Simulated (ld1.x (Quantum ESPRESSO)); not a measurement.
**Selenium: generating and testing a TM potential**

Task: generate the file, and judge it by its errors in other configurations, its logarithmic derivatives, its ghosts and its cutoff.

Program: ld1.x (Quantum ESPRESSO) 7.5. Reference atom: PBE, scalar-relativistic, spherical and spin-unpolarised. All values are calculated.

### 1 The design

Typed settings, in words:

| Quantity | Value |
| --- | --- |
| element | selenium (Se, Z = 34) |
| type | norm-conserving Troullier–Martins (Kleinman–Bylander form) |
| frozen core | [Ar] 3d10 |
| valence charge | 6 |
| reference configuration | 4s2 4p4 |
| partial waves | 4p (bound): rc 1.45 bohr; 4s (bound): rc 1.60 bohr |
| local potential | the s channel |
| core correction | a·sin(br)/r model core inside 1.15 bohr |

### 2 Generating the potential

Input file Se.in:

```
 &input
   title='Se', zed=34., rel=1, dft='PBE', iswitch=3,
   config='[Ar] 3d10 4s2 4p4',
   nld=2, rlderiv=1.75, eminld=-3.0, emaxld=5.0, deld=0.02
 /
 &inputp
   pseudotype=2, tm=.true., lloc=0,
   nlcc=.true., rcore=1.15,
   file_pseudopw='Se.UPF', file_wfcaegen='ae.wfc', file_wfcncgen='nc.wfc', file_beta='beta', file_chi='chi'
 /
2
4P  2  1   4.00   0.00  1.45  1.45  0.0
4S  1  0   2.00   0.00  1.60  1.60  0.0
 &test
   configts(1)='4s2 4p4'
 /
```

Launch:

```console
$ ld1.x < Se.in > Se.out
```

Output in Se.out (without the banner and most projector matrices):

```text
     Program LD1 v.7.5
     --------------------------- All-electron run ----------------------------

     Se
     scalar relativistic calculation

     atomic number is 34.00
     dft =PBE   lsd =0 sic =0 latt =0  beta=0.20 tr2=1.0E-14
     Exchange-correlation= PBE
                           (   1   4   3   4   0   0   0)
     mesh =1211 r(mesh) =  99.34906 a.u. xmin = -7.00 dx = 0.01250
     1 Ry =  13.60569312 eV, c = 137.03599908

     n l     nl                  e(Ry)          e(Ha)          e(eV)
     1 0     1S 1( 2.00)      -919.1109      -459.5554    -12505.1404
     2 0     2S 1( 2.00)      -118.1270       -59.0635     -1607.1992
     2 1     2P 1( 6.00)      -103.8987       -51.9494     -1413.6139
     3 0     3S 1( 2.00)       -15.6929        -7.8465      -213.5132
     3 1     3P 1( 6.00)       -11.2438        -5.6219      -152.9802
     3 2     3D 1(10.00)        -3.9046        -1.9523       -53.1252
     4 0     4S 1( 2.00)        -1.2706        -0.6353       -17.2871
     4 1     4P 1( 4.00)        -0.4786        -0.2393        -6.5114

     final scf error:  7.2E-15 reached in  37 iterations

     Etot =   -4859.930912 Ry,   -2429.965456 Ha,  -66122.728588 eV

     Ekin =    4959.210068 Ry,    2479.605034 Ha,   67473.490323 eV
     Encl =  -11716.142983 Ry,   -5858.071491 Ha, -159406.246009 eV
     Eh   =    2072.608841 Ry,    1036.304420 Ha,   28199.279851 eV
     Exc  =    -175.606838 Ry,     -87.803419 Ha,   -2389.252753 eV

     normalization and overlap integrals

     s(1S/1S) =  1.000000  <r> =   0.0441  <r2> =    0.0026  r(max) =   0.0287
     s(2S/2S) =  1.000000  <r> =   0.1959  <r2> =    0.0453  r(max) =   0.1651
     s(2P/2P) =  1.000000  <r> =   0.1711  <r2> =    0.0359  r(max) =   0.1318
     s(3S/3S) =  1.000000  <r> =   0.5740  <r2> =    0.3794  r(max) =   0.5021
     s(3P/3P) =  1.000000  <r> =   0.5896  <r2> =    0.4078  r(max) =   0.5021
     s(3D/3D) =  1.000000  <r> =   0.6306  <r2> =    0.4978  r(max) =   0.4544
     s(4S/4S) =  1.000000  <r> =   1.7954  <r2> =    3.7077  r(max) =   1.5085
     s(4P/4P) =  1.000000  <r> =   2.3024  <r2> =    6.2781  r(max) =   1.8196

     ------------------------ End of All-electron run ------------------------

     --------------------- Generating NC pseudopotential ---------------------

      Generating local pot.: lloc=0, matching radius rcloc =   1.6000

      Computing core charge for nlcc:

       r > 1.16 : true rho core
       r < 1.16 : rho core = a sin(br)/r    a=   6.95  b=   2.33

      Integrated core pseudo-charge :   4.51

      Wfc   4P  rcut= 1.453  Using Troullier-Martins method

     ------------------- End of pseudopotential generation -------------------

     [... the all-electron block is printed once more ...]


     Computing logarithmic derivative in   1.74178
     Computing logarithmic derivative in   1.74178
     Computing the partial wave expansion
       no projector for channel:   0
     R is outside the sphere for l=    1 j= 0.00

     ---------------------- Testing the pseudopotential ----------------------

     Se
     scalar relativistic calculation

     atomic number is 34.00   valence charge is  6.00
     dft =PBE   lsd =0 sic =0 latt =0  beta=0.20 tr2=1.0E-14
     mesh =1211 r(mesh) =  99.34906 xmin = -7.00 dx = 0.01250

     n l     nl             e AE (Ry)        e PS (Ry)    De AE-PS (Ry)
     1 0     4S   1( 2.00)       -1.27058       -1.27059        0.00001
     2 1     4P   1( 4.00)       -0.47858       -0.47857       -0.00001

     eps = 6.5E-15  iter =  6

     Etot =   -4859.930912 Ry,   -2429.965456 Ha,  -66122.728588 eV
     Etotps =   -24.853742 Ry,     -12.426871 Ha,    -338.152383 eV

     Ekin =       6.069699 Ry,       3.034849 Ha,      82.582460 eV
     Encl =     -35.584717 Ry,     -17.792358 Ha,    -484.154739 eV
     Ehrt =      15.302653 Ry,       7.651327 Ha,     208.203201 eV
     Ecxc =     -10.619140 Ry,      -5.309570 Ha,    -144.480760 eV
     (Ecc =      -6.009143 Ry,      -3.004572 Ha,     -81.758561 eV)
     Epseu=      -0.022237 Ry,      -0.011118 Ha,      -0.302545 eV

     ---------------------- End of pseudopotential test ----------------------
```

Wall time 1.4 s (1 thread of Neoverse-V1, shared host). This counts the later configuration tests of the new file too.

Partial waves on a coarse radial grid (AE all-electron, PS pseudo):

```tsv
r (bohr)	4s AE	4s PS
0.080	0.1280	0.0213
0.160	0.2218	0.0435
0.240	-0.0295	0.0679
0.320	-0.2782	0.0953
0.400	-0.3951	0.1271
0.480	-0.3812	0.1646
0.560	-0.2779	0.2088
0.640	-0.1269	0.2607
0.720	0.0410	0.3207
0.800	0.2056	0.3883
0.880	0.3555	0.4618
0.960	0.4850	0.5382
1.040	0.5920	0.6132
1.120	0.6768	0.6822
1.200	0.7410	0.7406
1.280	0.7868	0.7855
1.360	0.8164	0.8157
1.440	0.8321	0.8320
1.520	0.8362	0.8362
1.600	0.8306	0.8306
1.680	0.8170	0.8170
1.760	0.7972	0.7972
1.840	0.7726	0.7726
1.920	0.7442	0.7442
2.000	0.7133	0.7133
2.080	0.6807	0.6807
```

### 3 Testing the new file in other configurations

Input file Se.test.in:

```
 &input
   title='Se', zed=34., rel=1, dft='PBE', iswitch=2,
   config='[Ar] 3d10 4s2 4p4'
 /
 &test
   file_pseudo='Se.UPF', nconf=8,
   configts(1)='4s2 4p4',
   configts(2)='4s2 4p3',
   configts(3)='4s2 4p2',
   configts(4)='4s2 4p1',
   configts(5)='4s2 4p4.3',
   configts(6)='4s1 4p5',
   configts(7)='4s2 4p3.5',
   configts(8)='4s2 4p0'
 /
```

Launch:

```console
$ ld1.x < Se.test.in > Se.test.out
```

Se.test.out, the pseudopotential blocks:

```text
     ---------------------- Testing the pseudopotential ----------------------

     Se
     scalar relativistic calculation

     atomic number is 34.00   valence charge is  6.00
     dft =PBE   lsd =0 sic =0 latt =0  beta=0.20 tr2=1.0E-14
     mesh =1211 r(mesh) =  99.34906 xmin = -7.00 dx = 0.01250

     n l     nl             e AE (Ry)        e PS (Ry)    De AE-PS (Ry)
     1 0     4S   1( 2.00)       -1.27058       -1.27059        0.00001
     2 1     4P   1( 4.00)       -0.47858       -0.47857       -0.00001

     eps = 6.8E-15  iter =  6

     Etot =   -4859.930912 Ry,   -2429.965456 Ha,  -66122.728588 eV
     Etotps =   -24.853742 Ry,     -12.426871 Ha,    -338.152383 eV

     Ekin =       6.069699 Ry,       3.034849 Ha,      82.582460 eV
     Encl =     -35.584717 Ry,     -17.792359 Ha,    -484.154740 eV
     Ehrt =      15.302653 Ry,       7.651327 Ha,     208.203201 eV
     Ecxc =     -10.619140 Ry,      -5.309570 Ha,    -144.480760 eV
     (Ecc =      -6.009143 Ry,      -3.004572 Ha,     -81.758561 eV)
     Epseu=      -0.022237 Ry,      -0.011118 Ha,      -0.302545 eV

     ---------------------- End of pseudopotential test ----------------------

     ---------------------- Testing the pseudopotential ----------------------

     Se
     [...]
     n l     nl             e AE (Ry)        e PS (Ry)    De AE-PS (Ry)
     1 0     4S   1( 2.00)       -1.97407       -1.97484        0.00077
     2 1     4P   1( 3.00)       -1.13236       -1.13273        0.00038

     eps = 6.7E-15  iter =  7

     Etot =   -4859.133820 Ry,   -2429.566910 Ha,  -66111.883602 eV
     Etotps =   -24.056386 Ry,     -12.028193 Ha,    -327.303800 eV
     dEtot_ae =       0.797092 Ry
     dEtot_ps =       0.797356 Ry,   Delta E=      -0.000264 Ry

     [...]
     ---------------------- End of pseudopotential test ----------------------

     ---------------------- Testing the pseudopotential ----------------------

     Se
     [...]
     n l     nl             e AE (Ry)        e PS (Ry)    De AE-PS (Ry)
     1 0     4S   1( 2.00)       -2.76610       -2.76883        0.00274
     2 1     4P   1( 2.00)       -1.87154       -1.87304        0.00150

     eps = 5.0E-18  iter =  7

     Etot =   -4857.638255 Ry,   -2428.819128 Ha,  -66091.535400 eV
     Etotps =   -22.559728 Ry,     -11.279864 Ha,    -306.940740 eV
     dEtot_ae =       2.292657 Ry
     dEtot_ps =       2.294013 Ry,   Delta E=      -0.001356 Ry

     [...]
     ---------------------- End of pseudopotential test ----------------------

     ---------------------- Testing the pseudopotential ----------------------

     Se
     [...]
     n l     nl             e AE (Ry)        e PS (Ry)    De AE-PS (Ry)
     1 0     4S   1( 2.00)       -3.62504       -3.63144        0.00640  !
     2 1     4P   1( 1.00)       -2.67637       -2.68004        0.00366

     eps = 3.7E-16  iter =  7

     Etot =   -4855.369484 Ry,   -2427.684742 Ha,  -66060.667194 eV
     Etotps =   -20.288125 Ry,     -10.144063 Ha,    -276.034007 eV
     dEtot_ae =       4.561428 Ry
     dEtot_ps =       4.565616 Ry,   Delta E=      -0.004188 Ry

     [...]
     ---------------------- End of pseudopotential test ----------------------

     ---------------------- Testing the pseudopotential ----------------------

     Se
     [...]
     n l     nl             e AE (Ry)        e PS (Ry)    De AE-PS (Ry)
     1 0     4S   1( 2.00)       -1.08231       -1.08224       -0.00006
     2 1     4P   1( 4.30)       -0.30396       -0.30392       -0.00003

     eps = 4.4E-15  iter =  8

     Etot =   -4860.047981 Ry,   -2430.023990 Ha,  -66124.321392 eV
     Etotps =   -24.970823 Ry,     -12.485412 Ha,    -339.745355 eV
     dEtot_ae =      -0.117069 Ry
     dEtot_ps =      -0.117081 Ry,   Delta E=       0.000012 Ry

     [...]
     ---------------------- End of pseudopotential test ----------------------

     ---------------------- Testing the pseudopotential ----------------------

     Se
     [...]
     n l     nl             e AE (Ry)        e PS (Ry)    De AE-PS (Ry)
     1 0     4S   1( 1.00)       -1.33128       -1.33251        0.00123
     2 1     4P   1( 5.00)       -0.52385       -0.52411        0.00026

     eps = 6.7E-15  iter = 12

     Etot =   -4859.131139 Ry,   -2429.565570 Ha,  -66111.847122 eV
     Etotps =   -24.053430 Ry,     -12.026715 Ha,    -327.263591 eV
     dEtot_ae =       0.799773 Ry
     dEtot_ps =       0.800311 Ry,   Delta E=      -0.000538 Ry

     [...]
     ---------------------- End of pseudopotential test ----------------------

     ---------------------- Testing the pseudopotential ----------------------

     Se
     [...]
     n l     nl             e AE (Ry)        e PS (Ry)    De AE-PS (Ry)
     1 0     4S   1( 2.00)       -1.60936       -1.60964        0.00028
     2 1     4P   1( 3.50)       -0.79310       -0.79322        0.00012

     eps = 6.4E-15  iter =  8

     Etot =   -4859.614169 Ry,   -2429.807084 Ha,  -66118.419074 eV
     Etotps =   -24.536925 Ry,     -12.268462 Ha,    -333.841872 eV
     dEtot_ae =       0.316743 Ry
     dEtot_ps =       0.316817 Ry,   Delta E=      -0.000073 Ry

     [...]
     ---------------------- End of pseudopotential test ----------------------

     ---------------------- Testing the pseudopotential ----------------------

     Se
     [...]
     n l     nl             e AE (Ry)        e PS (Ry)    De AE-PS (Ry)
     1 0     4S   1( 2.00)       -4.53649       -4.54864        0.01215  !
     2 1     4P   1( 0.00)       -3.53323       -3.54022        0.00699  !

     eps = 1.8E-15  iter =  7

     Etot =   -4852.269044 Ry,   -2426.134522 Ha,  -66018.483566 eV
     Etotps =   -17.181964 Ry,      -8.590982 Ha,    -233.772532 eV
     dEtot_ae =       7.661868 Ry
     dEtot_ps =       7.671778 Ry,   Delta E=      -0.009910 Ry

     [...]
     ---------------------- End of pseudopotential test ----------------------
```

Excitation and ionisation energies from 4s2 4p4, with the error of the potential.

```tsv
valence configuration	charge	ΔE all-electron (eV)	error AE − PS (meV)
4s2 4p3	+1	10.845	-3.6
4s2 4p2	+2	31.193	-18
4s2 4p1	+3	62.061	-57
4s2 4p4.3	-0.3	-1.593	+0.2
4s1 4p5	0	10.881	-7.3
4s2 4p3.5	+0.5	4.310	-1.0
4s2 4p0	+4	104.245	-135
```

### 4 Logarithmic derivatives

Taken from the files of the generation run. The phase is arctan(r·u′/u) with u = r·R, unwrapped, with energies in Ry. A pole is an energy at which the radial function vanishes at the test radius. The pseudo phase is shifted by a multiple of π to meet the all-electron one at the reference energy. Levels narrower than the energy grid can be missing from the poles. The last column is the largest difference on the grid between −1 and +1 Ry.

| channel | radius (bohr) | reference (Ry) | poles AE | poles PS | window around the reference with phases within 0.05 rad (Ry) | largest difference near zero (rad) |
| --- | --- | --- | --- | --- | --- | --- |
| s | 1.74 | -1.27 | 2.75 | 2.53 | the whole range | 0.006 |
| p | 1.74 | -0.48 | 4.63 | 4.94 | the whole range | 0.004 |

Phases (rad) along the scan:

```tsv
E (Ry)	s AE	s PS	p AE	p PS
-3.00	0.898	0.894	1.129	1.129
-2.52	0.700	0.696	1.067	1.067
-2.04	0.354	0.351	0.978	0.979
-1.56	-0.177	-0.177	0.844	0.844
-1.08	-0.694	-0.694	0.626	0.626
-0.60	-1.021	-1.023	0.265	0.265
-0.12	-1.211	-1.214	-0.241	-0.240
0.36	-1.328	-1.333	-0.704	-0.702
0.84	-1.406	-1.413	-1.004	-1.001
1.32	-1.463	-1.471	-1.185	-1.181
1.80	-1.506	-1.516	-1.301	-1.295
2.28	-1.542	-1.554	-1.379	-1.373
2.76	-1.571	-1.586	-1.437	-1.429
3.24	-1.597	-1.615	-1.481	-1.472
3.72	-1.620	-1.643	-1.517	-1.507
4.20	-1.642	-1.670	-1.547	-1.535
4.68	-1.664	-1.699	-1.573	-1.559
```

### 5 Plane-wave convergence, by spherical Bessel functions

This step uses the generator's waves and projectors in a separate script. Basis: spherical Bessel functions vanishing at 20 bohr, q² up to the cutoff; potential fixed at the reference.

All-electron valence levels (Ry): 4p -0.4786, 4s -1.2706. The lowest levels of each channel (Ry) by cutoff; the last column sums, over occupied levels, occupation times the distance from the level at 400 Ry. A positive value at high cutoff is not a bound level.

```tsv
cutoff (Ry)	p #1	p #2	s #1	d #1	f #1	Σ f·Δε (mRy)
8	-0.4806	0.0274	-1.1365	0.0659	0.1158	276.2
15	-10.9759	-0.4722	-1.2478	0.0658	0.1158	71.1
21	-33.2488	-0.4749	-1.2616	0.0658	0.1158	32.5
35	-84.5575	-0.4762	-1.2655	0.0658	0.1158	19.7
45	-91.9446	-0.4777	-1.2693	0.0658	0.1158	6.0
60	-92.5000	-0.4783	-1.2703	0.0658	0.1158	1.7
80	-95.8485	-0.4784	-1.2704	0.0658	0.1158	1.0
90	-96.5558	-0.4785	-1.2705	0.0658	0.1158	0.5
110	-96.7717	-0.4785	-1.2706	0.0658	0.1158	0.1
400	-97.1668	-0.4786	-1.2706	0.0658	0.1158	0.0
```

The sum stays within 10 mRy from 45 Ry and within 1 mRy from 90 Ry. The sum leaves out empty levels, which can need more. Ghost test: ghost state, bound below the all-electron valence or empty levels of the same l: p at -1322.0 eV.

### 6 What came out

| quantity | value |
| --- | --- |
| cutoffs for 10 and 1 mRy, occupied levels | 45 Ry and 90 Ry |
| bound ghosts | p at -1322.02 eV |
| largest test error (AE − PS) | -135 meV, for 4s2 4p0 |
| largest phase difference near zero energy, channels read | 0.006 rad |

What this shows: A bound ghost (p) makes it unfit for use: electrons can fall into a state that the atom doesn't have. The worst unpolarised test, 4s2 4p0, is off by 135 meV on 104.2 eV; by total energies transferability rates as fair for so large an energy. That test lies far up in energy; among those under 40 eV, nearer to bonding, the largest error is 18 meV. By its cutoff, 45 Ry for the looser tolerance, it is of middling hardness. Near zero energy the phases of the channels with partial waves agree within 0.006 rad.
